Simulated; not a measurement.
# BaBiAsRu2: elastic constants, part 2 of 2

Aim: for BaBiAsRu2, read the electric field gradients at the nuclei and compute the elastic constants.

DFT PBEsol, scalar-relativistic, plane waves, PAW. Earlier steps stand in the parts before. The cell was made up by rule, so the compound may not exist in this form.

## Step 3: Strained cells: the elastic tensor

input.yaml

```yaml
crystal:
  lattice:
    - [-2.1187614855, 2.1187614855, 6.4283550729]
    - [2.1187614855, -2.1187614855, 6.4283550729]
    - [2.1187614855, 2.1187614855, -6.4283550729]
  atoms:
    - { symbol: Ba, position: [-0.017728626, -0.017728626, 0.0] }
    - { symbol: Bi, position: [0.6379652087, 0.6379652087, 0.0] }
    - { symbol: As, position: [0.3523425395, 0.3523425395, 0.0] }
    - { symbol: Ru, position: [0.7637104388, 0.2637104388, 0.5] }
    - { symbol: Ru, position: [0.2637104388, 0.7637104388, 0.5] }
basis:
  ecutwfc: 420
kpoints:
  mp_grid: { grid: [12, 12, 12] }
hamiltonian:
  xc: pbesol
scf:
  occupations: { method: fermi_dirac, width: 0.15 }
output:
  forces: true
  stress: true
  eigenvalues: true
elastic:
  mode: relaxed_ion
  amplitude: 0.005
  stencil: two_point
```

Run with:

```bash
> dft run input.yaml --threads 2 --pin off --max-ram 6144MiB --backend cpu --events-out ev --progress --plain --runs-dir out
```

What it wrote:

```text
Warning: RAYON_NUM_THREADS=2 ignored (pool sized by the plan → 2); use --threads N
band count auto-derived: 47 (N_el = 72.0; filled up to band 36; 44 by the electrons, moments and atoms)
Engine: dft, x86_64-unknown-linux-gnu
Pseudopotentials: kind: paw
Pseudopotential: Ba, paw, valence charge 10, recommended cutoff 420 eV (normal), Ba.paw
Pseudopotential: Bi, paw, valence charge 15, recommended cutoff 420 eV (normal), Bi.paw
Pseudopotential: As, paw, valence charge 15, recommended cutoff 420 eV (normal), As.paw
Pseudopotential: Ru, paw, valence charge 16, recommended cutoff 420 eV (normal), Ru.paw
Functional definition: PBEsol
  exchange = pbesol_x
  correlation = pbesol_c
Crystal: 5 atoms, lattice volume = 115.431 Å³
Basis set: ecut = 420 eV, 2237 PW (Γ), exchange–correlation on 96×96×96 points (8 copies of the dense FFT grid, shifted against one another)
Bands: 47, of which v1, the nominal top of the filled ones, is band 36 counted from 1 (35 counted from 0)
Symmetry: 8 space group operations
Space group: I4mm (ITA 107), of the structure as read, at distance tolerance 4.9e-5 Å
k-points: 163 of 1728 (time reversal used)
Non-local potential: Ba, projectors of the file, l = 0: 3, l = 1: 2, l = 2: 2, l = 3: 2
Non-local potential: Bi, projectors of the file, l = 0: 2, l = 1: 2, l = 2: 2, l = 3: 2
Non-local potential: As, projectors of the file, l = 0: 2, l = 1: 2, l = 2: 3, l = 3: 1
Non-local potential: Ru, projectors of the file, l = 0: 3, l = 1: 2, l = 2: 2, l = 3: 1
PAW form: soft (Blöchl's): semilocal exchange-correlation on the pseudo side does not see the compensation charge
PAW frozen core: Ba, regenerated for the run's functional, and the local potential with it (the file was generated under x = pbe(κ = 0.804, μ = 0.2195149727645171), c = pbe(β = 0.06672455060314922))
PAW frozen core: Bi, regenerated for the run's functional, and the local potential with it (the file was generated under x = pbe(κ = 0.804, μ = 0.2195149727645171), c = pbe(β = 0.06672455060314922))
PAW frozen core: As, regenerated for the run's functional, and the local potential with it (the file was generated under x = pbe(κ = 0.804, μ = 0.2195149727645171), c = pbe(β = 0.06672455060314922))
PAW frozen core: Ru, regenerated for the run's functional, and the local potential with it (the file was generated under x = pbe(κ = 0.804, μ = 0.2195149727645171), c = pbe(β = 0.06672455060314922))
PAW one-centre angular grid: Ba, 194 points (default); XC on 64 Gauss nodes
PAW one-centre angular grid: Bi, 590 points (default); XC on 64 Gauss nodes
PAW one-centre angular grid: As, 590 points (default); XC on 64 Gauss nodes
PAW one-centre angular grid: Ru, 590 points (default); XC on 64 Gauss nodes
Initial density: superposition of atomic densities (neutral atoms: chi_scale 0, normalization atom), corrected by the library's trained network
Initial wavefunctions: pseudopotential atomic-orbital guess
Functional: x = pbesol(κ = 0.804, μ = 0.12345679012345678), c = pbesol(β = 0.046)
SCF iter   1: F=—  HF=-34552.675050 eV  |F-HF|=—  |Δ(HF+E_count)|=         —  Δρ=5.91e-3  dr2=6.73e-2  ethr=1.77e-3  ⟨swp⟩=10.0  Hψ=35322  notcnv=0  defer=19
preconditioner: auto → Kerker (q_TF=auto, 2.522 Å⁻¹)  [metal: Δε(μ)=0.015 eV  Ē_g=12.797 eV  σ=0.150 eV  W_gap=0.02  n_scr=32 (ndim 8)  ℏωp=22.9 eV  f_vac=0.000  D(μ)=2.64/eV (n_scr^D=12)]
SCF iter   2: F=—  HF=-34552.668519 eV  |F-HF|=—  |Δ(HF+E_count)|=   6.53e-3  Δρ=3.68e-3  dr2=2.41e-2  ethr=9.35e-5  ⟨swp⟩=1.3  Hψ=9557  notcnv=0  defer=18
SCF iter   3: F=—  HF=-34552.663980 eV  |F-HF|=—  |Δ(HF+E_count)|=   4.54e-3  Δρ=1.45e-3  dr2=7.54e-3  ethr=3.35e-5  ⟨swp⟩=2.0  Hψ=12275  notcnv=0  defer=25
SCF iter   4: F=—  HF=-34552.663366 eV  |F-HF|=—  |Δ(HF+E_count)|=   6.14e-4  Δρ=8.46e-4  dr2=3.40e-3  ethr=1.05e-5  ⟨swp⟩=1.4  Hψ=7687  notcnv=0  defer=18
SCF iter   5: F=—  HF=-34552.662850 eV  |F-HF|=—  |Δ(HF+E_count)|=   5.16e-4  Δρ=2.32e-4  dr2=2.36e-4  ethr=4.73e-6  ⟨swp⟩=1.2  Hψ=7678  notcnv=0  defer=18
SCF iter   6: F=—  HF=-34552.662826 eV  |F-HF|=—  |Δ(HF+E_count)|=   2.44e-5  Δρ=7.72e-5  dr2=2.26e-5  ethr=3.28e-7  ⟨swp⟩=2.1  Hψ=11666  notcnv=0  defer=18
SCF iter   7: F=—  HF=-34552.662820 eV  |F-HF|=—  |Δ(HF+E_count)|=   5.44e-6  Δρ=2.93e-5  dr2=2.51e-6  ethr=3.14e-8  ⟨swp⟩=2.0  Hψ=12331  notcnv=0  defer=18
SCF iter   8: F=—  HF=-34552.662849 eV  |F-HF|=—  |Δ(HF+E_count)|=   2.90e-5  Δρ=8.68e-6  dr2=1.99e-7  ethr=3.49e-9  ⟨swp⟩=2.3  Hψ=12024  notcnv=0  defer=19
SCF iter   9: F=—  HF=-34552.662849 eV  |F-HF|=—  |Δ(HF+E_count)|=   3.69e-8  Δρ=2.23e-6  dr2=1.24e-8  ethr=2.76e-10  ⟨swp⟩=2.0  Hψ=12524  notcnv=0  defer=20
SCF iter  10: F=—  HF=-34552.662849 eV  |F-HF|=—  |Δ(HF+E_count)|=   2.04e-9  Δρ=7.00e-7  dr2=7.89e-10  ethr=1.72e-11  ⟨swp⟩=2.0  Hψ=11917  notcnv=0  defer=20
SCF iter  11: F=—  HF=-34552.662849 eV  |F-HF|=—  |Δ(HF+E_count)|=  3.64e-11  Δρ=1.98e-7  dr2=6.90e-11  ethr=1.10e-12  ⟨swp⟩=2.3  Hψ=12286  notcnv=0  defer=20
SCF iter  12: F=—  HF=-34552.662849 eV  |F-HF|=—  |Δ(HF+E_count)|=  7.28e-12  Δρ=7.19e-8  dr2=1.07e-11  ethr=9.58e-14 (applied; sched 1.00e-12)  ⟨swp⟩=2.1  Hψ=11669  notcnv=0  defer=72
SCF iter  13: F=—  HF=-34552.662849 eV  |F-HF|=—  |Δ(HF+E_count)|=  7.28e-12  Δρ=2.14e-8  dr2=6.73e-13  ethr=1.49e-14 (applied; sched 1.00e-12)  ⟨swp⟩=2.5  Hψ=12399  notcnv=0  defer=75
SCF iter  14: F=-34552.662849 eV  HF=-34552.662849 eV  |F-HF|=1.46e-11  |Δ(HF+E_count)|=    0.00e0  Δρ=6.02e-9  dr2=7.90e-14  ethr=1.00e-12  ⟨swp⟩=8.2  Hψ=31308  notcnv=0
SCF 1 converged in 14 iterations: F = -34552.662849 eV  dr2 = 7.90e-14
relax step   1: F+E_penalty+E_count = -34552.66284920 eV  Δ(F+E_penalty+E_count) = +0.000e0 eV  max|allowed force component| = 3.715e-4 eV/Å  Δτ_max = 0.0000 Å  (14 SCF iters, accepted)
Initial density: handed on by an earlier stage of this run
Initial wavefunctions: pseudopotential atomic-orbital guess (no wavefunctions were taken with the density)
iter 1 solved again at ethr=1.97e-5 eV; its pass at ethr=3.10e-3 eV (dr2=1.42e-2 eV) is discarded
SCF iter   1: F=—  HF=-34552.662835 eV  |F-HF|=—  |Δ(HF+E_count)|=         —  Δρ=1.59e-4  dr2=6.48e-5  ethr=1.97e-5  ⟨swp⟩=2.1  Hψ=49853  notcnv=0
eigensolver tolerance schedule: the retry pair's looser diagonalisation over-reported the residual by 217.88 of it (diagonalisation noise at an unbounded share of the residual, at the tolerance the schedule requests for it); recorded, not acted on — ethr = c·dr2/N_el stays at c = 1.0e-1
preconditioner: auto → Kerker (q_TF=auto, 2.522 Å⁻¹)  [metal: Δε(μ)=0.006 eV  Ē_g=12.763 eV  σ=0.150 eV  W_gap=0.01  n_scr=32 (ndim 8)  ℏωp=22.9 eV  f_vac=0.000  D(μ)=2.65/eV (n_scr^D=12)]
SCF iter   2: F=—  HF=-34552.662825 eV  |F-HF|=—  |Δ(HF+E_count)|=   1.00e-5  Δρ=8.14e-5  dr2=2.52e-5  ethr=9.01e-8  ⟨swp⟩=2.1  Hψ=13146  notcnv=0
SCF iter   3: F=—  HF=-34552.662820 eV  |F-HF|=—  |Δ(HF+E_count)|=   5.85e-6  Δρ=1.89e-5  dr2=1.89e-6  ethr=3.50e-8  ⟨swp⟩=2.2  Hψ=11602  notcnv=0
SCF iter   4: F=—  HF=-34552.662849 eV  |F-HF|=—  |Δ(HF+E_count)|=   2.97e-5  Δρ=7.21e-6  dr2=1.47e-7  ethr=2.62e-9  ⟨swp⟩=2.0  Hψ=12983  notcnv=0
SCF iter   5: F=—  HF=-34552.662849 eV  |F-HF|=—  |Δ(HF+E_count)|=   3.98e-8  Δρ=3.37e-6  dr2=2.53e-8  ethr=2.05e-10  ⟨swp⟩=2.0  Hψ=12222  notcnv=0
SCF iter   6: F=—  HF=-34552.662849 eV  |F-HF|=—  |Δ(HF+E_count)|=   4.88e-9  Δρ=1.50e-6  dr2=3.46e-9  ethr=3.51e-11  ⟨swp⟩=2.0  Hψ=12385  notcnv=0
SCF iter   7: F=—  HF=-34552.662849 eV  |F-HF|=—  |Δ(HF+E_count)|=  7.28e-12  Δρ=4.46e-7  dr2=4.00e-10  ethr=4.80e-12  ⟨swp⟩=2.3  Hψ=12702  notcnv=0
SCF iter   8: F=—  HF=-34552.662849 eV  |F-HF|=—  |Δ(HF+E_count)|=  3.64e-11  Δρ=1.62e-7  dr2=6.51e-11  ethr=5.55e-13 (applied; sched 1.00e-12)  ⟨swp⟩=2.5  Hψ=12704  notcnv=0
SCF iter   9: F=—  HF=-34552.662849 eV  |F-HF|=—  |Δ(HF+E_count)|=  1.46e-11  Δρ=4.27e-8  dr2=4.66e-12  ethr=9.05e-14 (applied; sched 1.00e-12)  ⟨swp⟩=2.0  Hψ=11123  notcnv=0
SCF iter  10: F=—  HF=-34552.662849 eV  |F-HF|=—  |Δ(HF+E_count)|=  7.28e-12  Δρ=1.34e-8  dr2=4.82e-13  ethr=6.48e-15 (applied; sched 1.00e-12)  ⟨swp⟩=2.0  Hψ=12128  notcnv=0
SCF iter  11: F=-34552.662849 eV  HF=-34552.662849 eV  |F-HF|=7.28e-12  |Δ(HF+E_count)|=  7.28e-12  Δρ=4.84e-9  dr2=6.35e-14  ethr=1.00e-12  ⟨swp⟩=4.9  Hψ=27523  notcnv=0
SCF 2 converged in 11 iterations: F = -34552.662849 eV  dr2 = 6.35e-14
relax step   2: F+E_penalty+E_count = -34552.66284923 eV  Δ(F+E_penalty+E_count) = -2.457e-8 eV  max|allowed force component| = 2.558e-4 eV/Å  Δτ_max = 0.0001 Å  (11 SCF iters, accepted)
Initial wavefunctions: those handed on with the density
iter 1 solved again at ethr=8.31e-12 eV; its pass at ethr=3.10e-3 eV (dr2=5.98e-9 eV) is discarded
SCF iter   1: F=—  HF=-34552.662850 eV  |F-HF|=—  |Δ(HF+E_count)|=         —  Δρ=1.60e-6  dr2=9.35e-9  ethr=8.31e-12  ⟨swp⟩=3.0  Hψ=36904  notcnv=0
preconditioner: auto → Kerker (q_TF=auto, 2.522 Å⁻¹)  [metal: Δε(μ)=0.006 eV  Ē_g=12.763 eV  σ=0.150 eV  W_gap=0.01  n_scr=32 (ndim 8)  ℏωp=22.9 eV  f_vac=0.000  D(μ)=2.64/eV (n_scr^D=12)]
SCF iter   2: F=—  HF=-34552.662849 eV  |F-HF|=—  |Δ(HF+E_count)|=   3.83e-7  Δρ=9.51e-7  dr2=4.70e-9  ethr=8.31e-12  ⟨swp⟩=2.0  Hψ=10207  notcnv=0
SCF iter   3: F=—  HF=-34552.662849 eV  |F-HF|=—  |Δ(HF+E_count)|=  9.97e-10  Δρ=2.52e-7  dr2=2.20e-10  ethr=6.53e-12  ⟨swp⟩=2.0  Hψ=8830  notcnv=0
SCF iter   4: F=—  HF=-34552.662849 eV  |F-HF|=—  |Δ(HF+E_count)|=  3.64e-11  Δρ=8.90e-8  dr2=1.41e-11  ethr=3.06e-13 (applied; sched 1.00e-12)  ⟨swp⟩=2.0  Hψ=12900  notcnv=0
SCF iter   5: F=—  HF=-34552.662849 eV  |F-HF|=—  |Δ(HF+E_count)|=    0.00e0  Δρ=3.08e-8  dr2=1.97e-12  ethr=1.96e-14 (applied; sched 1.00e-12)  ⟨swp⟩=2.0  Hψ=11244  notcnv=0
SCF iter   6: F=—  HF=-34552.662849 eV  |F-HF|=—  |Δ(HF+E_count)|=    0.00e0  Δρ=1.60e-8  dr2=4.13e-13  ethr=2.74e-15 (applied; sched 1.00e-12)  ⟨swp⟩=2.0  Hψ=12448  notcnv=0
iter 7 did not close the SCF: its close was put off for the readings that it lacked (scf_convergence_deferred on its scf_iter line)
SCF iter   7: F=-34552.662849 eV  HF=-34552.662849 eV  |F-HF|=7.28e-12  |Δ(HF+E_count)|=    0.00e0  Δρ=5.63e-9  dr2=7.55e-14  ethr=5.73e-16 (applied; sched 1.00e-12)  ⟨swp⟩=2.0  Hψ=11771  notcnv=0  defer=3
iter 8 did not close the SCF: its close was put off for the readings that it lacked (scf_convergence_deferred on its scf_iter line)
SCF iter   8: F=-34552.662849 eV  HF=-34552.662849 eV  |F-HF|=0.00e0  |Δ(HF+E_count)|=    0.00e0  Δρ=1.94e-9  dr2=7.77e-15  ethr=1.39e-16 (applied; sched 1.00e-12)  ⟨swp⟩=2.5  Hψ=10944  notcnv=0  defer=46
iter 9 did not close the SCF: its close was put off for the readings that it lacked (scf_convergence_deferred on its scf_iter line)
SCF iter   9: F=-34552.662849 eV  HF=-34552.662849 eV  |F-HF|=7.28e-12  |Δ(HF+E_count)|=    0.00e0  Δρ=6.82e-10  dr2=6.96e-16  ethr=1.39e-16 (applied; sched 1.00e-12)  ⟨swp⟩=1.0  Hψ=7587  notcnv=0  defer=46
iter 10 did not close the SCF: its close was put off for the readings that it lacked (scf_convergence_deferred on its scf_iter line)
SCF iter  10: F=-34552.662849 eV  HF=-34552.662849 eV  |F-HF|=0.00e0  |Δ(HF+E_count)|=    0.00e0  Δρ=2.07e-10  dr2=1.02e-16  ethr=1.39e-16 (applied; sched 1.00e-12)  ⟨swp⟩=1.0  Hψ=7587  notcnv=0  defer=46
SCF iter  11: F=-34552.662849 eV  HF=-34552.662849 eV  |F-HF|=0.00e0  |Δ(HF+E_count)|=  7.28e-12  Δρ=7.77e-11  dr2=1.14e-17  ethr=1.00e-12  ⟨swp⟩=3.0  Hψ=18016  notcnv=0
SCF 3 converged in 11 iterations: F = -34552.662849 eV  dr2 = 1.14e-17
relax step   3: F+E_penalty+E_count = -34552.66284923 eV  Δ(F+E_penalty+E_count) = -3.551e-9 eV  max|allowed force component| = 6.218e-5 eV/Å  Δτ_max = 0.0000 Å  (11 SCF iters, accepted)
[... 15 lines left out ...]
relax step   4: F+E_penalty+E_count = -34552.66284923 eV  Δ(F+E_penalty+E_count) = -2.910e-10 eV  max|allowed force component| = 1.161e-6 eV/Å  Δτ_max = 0.0000 Å  (10 SCF iters, accepted)
[... 36 lines left out ...]
relax step   1: F+E_penalty+E_count = -34552.66108614 eV  Δ(F+E_penalty+E_count) = +0.000e0 eV  max|allowed force component| = 6.856e-2 eV/Å  Δτ_max = 0.0000 Å  (14 SCF iters, accepted)
[... 15 lines left out ...]
relax step   2: F+E_penalty+E_count = -34552.66169402 eV  Δ(F+E_penalty+E_count) = -6.079e-4 eV  max|allowed force component| = 1.037e-2 eV/Å  Δτ_max = 0.0052 Å  (12 SCF iters, accepted)
[... 12 lines left out ...]
relax step   3: F+E_penalty+E_count = -34552.66170065 eV  Δ(F+E_penalty+E_count) = -6.635e-6 eV  max|allowed force component| = 4.780e-4 eV/Å  Δτ_max = 0.0009 Å  (10 SCF iters, accepted)
SCF iter   1: F=—  HF=-34552.661701 eV  |F-HF|=—  |Δ(HF+E_count)|=         —  Δρ=4.51e-6  dr2=1.78e-8  ethr=2.89e-10  ⟨swp⟩=10.2  Hψ=66191  notcnv=0  defer=114
SCF iter   2: F=—  HF=-34552.661701 eV  |F-HF|=—  |Δ(HF+E_count)|=   2.80e-7  Δρ=2.38e-6  dr2=5.43e-9  ethr=2.47e-11  ⟨swp⟩=2.1  Hψ=23191  notcnv=0  defer=113
SCF iter   3: F=—  HF=-34552.661701 eV  |F-HF|=—  |Δ(HF+E_count)|=   1.36e-9  Δρ=4.55e-7  dr2=3.19e-10  ethr=7.54e-12  ⟨swp⟩=2.2  Hψ=21858  notcnv=0  defer=113
SCF iter   4: F=—  HF=-34552.661701 eV  |F-HF|=—  |Δ(HF+E_count)|=  6.55e-11  Δρ=1.35e-7  dr2=2.93e-11  ethr=4.43e-13 (applied; sched 1.00e-12)  ⟨swp⟩=2.1  Hψ=21232  notcnv=0  defer=124
SCF iter   5: F=—  HF=-34552.661701 eV  |F-HF|=—  |Δ(HF+E_count)|=    0.00e0  Δρ=5.91e-8  dr2=7.35e-12  ethr=4.07e-14 (applied; sched 1.00e-12)  ⟨swp⟩=2.0  Hψ=20750  notcnv=0  defer=124
SCF iter   6: F=—  HF=-34552.661701 eV  |F-HF|=—  |Δ(HF+E_count)|=  7.28e-12  Δρ=2.35e-8  dr2=1.21e-12  ethr=1.02e-14 (applied; sched 1.00e-12)  ⟨swp⟩=2.0  Hψ=21039  notcnv=0  defer=126
SCF iter   7: F=—  HF=-34552.661701 eV  |F-HF|=—  |Δ(HF+E_count)|=    0.00e0  Δρ=1.07e-8  dr2=1.95e-13  ethr=1.67e-15 (applied; sched 1.00e-12)  ⟨swp⟩=2.2  Hψ=20020  notcnv=0  defer=126
iter 8 did not close the SCF: its close was put off for the readings that it lacked (scf_convergence_deferred on its scf_iter line)
SCF iter   8: F=-34552.661701 eV  HF=-34552.661701 eV  |F-HF|=0.00e0  |Δ(HF+E_count)|=    0.00e0  Δρ=3.40e-9  dr2=1.43e-14  ethr=2.71e-16 (applied; sched 1.00e-12)  ⟨swp⟩=2.4  Hψ=18821  notcnv=0  defer=126
iter 9 did not close the SCF: its close was put off for the readings that it lacked (scf_convergence_deferred on its scf_iter line)
SCF iter   9: F=-34552.661701 eV  HF=-34552.661701 eV  |F-HF|=7.28e-12  |Δ(HF+E_count)|=  7.28e-12  Δρ=9.01e-10  dr2=1.22e-15  ethr=1.39e-16 (applied; sched 1.00e-12)  ⟨swp⟩=1.1  Hψ=13074  notcnv=0  defer=126
iter 10 did not close the SCF: its close was put off for the readings that it lacked (scf_convergence_deferred on its scf_iter line)
SCF iter  10: F=-34552.661701 eV  HF=-34552.661701 eV  |F-HF|=7.28e-12  |Δ(HF+E_count)|=  1.46e-11  Δρ=2.25e-10  dr2=8.67e-17  ethr=1.39e-16 (applied; sched 1.00e-12)  ⟨swp⟩=1.1  Hψ=13051  notcnv=0  defer=126
iter 11 did not close the SCF: its close was put off for the readings that it lacked (scf_convergence_deferred on its scf_iter line)
SCF iter  11: F=-34552.661701 eV  HF=-34552.661701 eV  |F-HF|=0.00e0  |Δ(HF+E_count)|=  1.46e-11  Δρ=7.74e-11  dr2=1.27e-17  ethr=1.39e-16 (applied; sched 1.00e-12)  ⟨swp⟩=1.1  Hψ=13055  notcnv=0  defer=126
SCF iter  12: F=-34552.661701 eV  HF=-34552.661701 eV  |F-HF|=7.28e-12  |Δ(HF+E_count)|=    0.00e0  Δρ=2.09e-11  dr2=1.07e-18  ethr=1.00e-12  ⟨swp⟩=3.0  Hψ=30196  notcnv=0
SCF 9 converged in 12 iterations: F = -34552.661701 eV  dr2 = 1.07e-18
relax step   4: F+E_penalty+E_count = -34552.66170068 eV  Δ(F+E_penalty+E_count) = -3.192e-8 eV  max|allowed force component| = 1.281e-5 eV/Å  Δτ_max = 0.0000 Å  (12 SCF iters, accepted)
iter 1 solved again at ethr=1.00e-12 eV; its pass at ethr=3.10e-3 eV (dr2=1.07e-11 eV) is discarded
SCF iter   1: F=—  HF=-34552.661701 eV  |F-HF|=—  |Δ(HF+E_count)|=         —  Δρ=1.00e-7  dr2=1.78e-12  ethr=1.00e-12  ⟨swp⟩=2.0  Hψ=57522  notcnv=0
SCF iter   2: F=—  HF=-34552.661701 eV  |F-HF|=—  |Δ(HF+E_count)|=   2.77e-7  Δρ=4.60e-8  dr2=3.59e-13  ethr=2.48e-15 (applied; sched 1.00e-12)  ⟨swp⟩=4.0  Hψ=36563  notcnv=0
SCF iter   3: F=—  HF=-34552.661701 eV  |F-HF|=—  |Δ(HF+E_count)|=  7.28e-12  Δρ=3.14e-8  dr2=1.66e-13  ethr=4.98e-16 (applied; sched 1.00e-12)  ⟨swp⟩=1.1  Hψ=13226  notcnv=0
iter 4 did not close the SCF: its close was put off for the readings that it lacked (scf_convergence_deferred on its scf_iter line)
SCF iter   4: F=-34552.661701 eV  HF=-34552.661701 eV  |F-HF|=7.28e-12  |Δ(HF+E_count)|=  7.28e-12  Δρ=1.84e-8  dr2=5.88e-14  ethr=2.31e-16 (applied; sched 1.00e-12)  ⟨swp⟩=1.5  Hψ=15141  notcnv=0
iter 5 did not close the SCF: its close was put off for the readings that it lacked (scf_convergence_deferred on its scf_iter line)
SCF iter   5: F=-34552.661701 eV  HF=-34552.661701 eV  |F-HF|=1.46e-11  |Δ(HF+E_count)|=  1.46e-11  Δρ=1.43e-8  dr2=3.62e-14  ethr=1.39e-16 (applied; sched 1.00e-12)  ⟨swp⟩=1.4  Hψ=13291  notcnv=0
iter 6 did not close the SCF: its close was put off for the readings that it lacked (scf_convergence_deferred on its scf_iter line)
SCF iter   6: F=-34552.661701 eV  HF=-34552.661701 eV  |F-HF|=0.00e0  |Δ(HF+E_count)|=  7.28e-12  Δρ=1.19e-8  dr2=2.53e-14  ethr=1.39e-16 (applied; sched 1.00e-12)  ⟨swp⟩=1.2  Hψ=13228  notcnv=0
iter 7 did not close the SCF: its close was put off for the readings that it lacked (scf_convergence_deferred on its scf_iter line)
SCF iter   7: F=-34552.661701 eV  HF=-34552.661701 eV  |F-HF|=0.00e0  |Δ(HF+E_count)|=  7.28e-12  Δρ=9.31e-9  dr2=1.55e-14  ethr=1.39e-16 (applied; sched 1.00e-12)  ⟨swp⟩=1.2  Hψ=13213  notcnv=0
```

Wall time 16 min (2 threads of Intel Xeon Platinum 8259CL at 2.50GHz (Skylake/Cascade Lake), shared host).

Time ran out before the run ended; nothing from it is used below.

## Step 4: What came out

What follows sums up all 2 parts.

```
             quantity                   value
largest V_zz, in size  10.20 ×10²¹ V/m² at Ba
```

In words: 1 run did not end normally (timeout), so the aim is met only in part. Ba1 feels the strongest gradient, -10.20 ×10²¹ V/m². η reaches 0.50, at a site without such an axis as would force it to zero. Spin-orbit coupling is left out, which matters for gradients at heavy nuclei. The runs treat Bi without spin-orbit coupling. For a metal these values are sensitive to the k mesh.
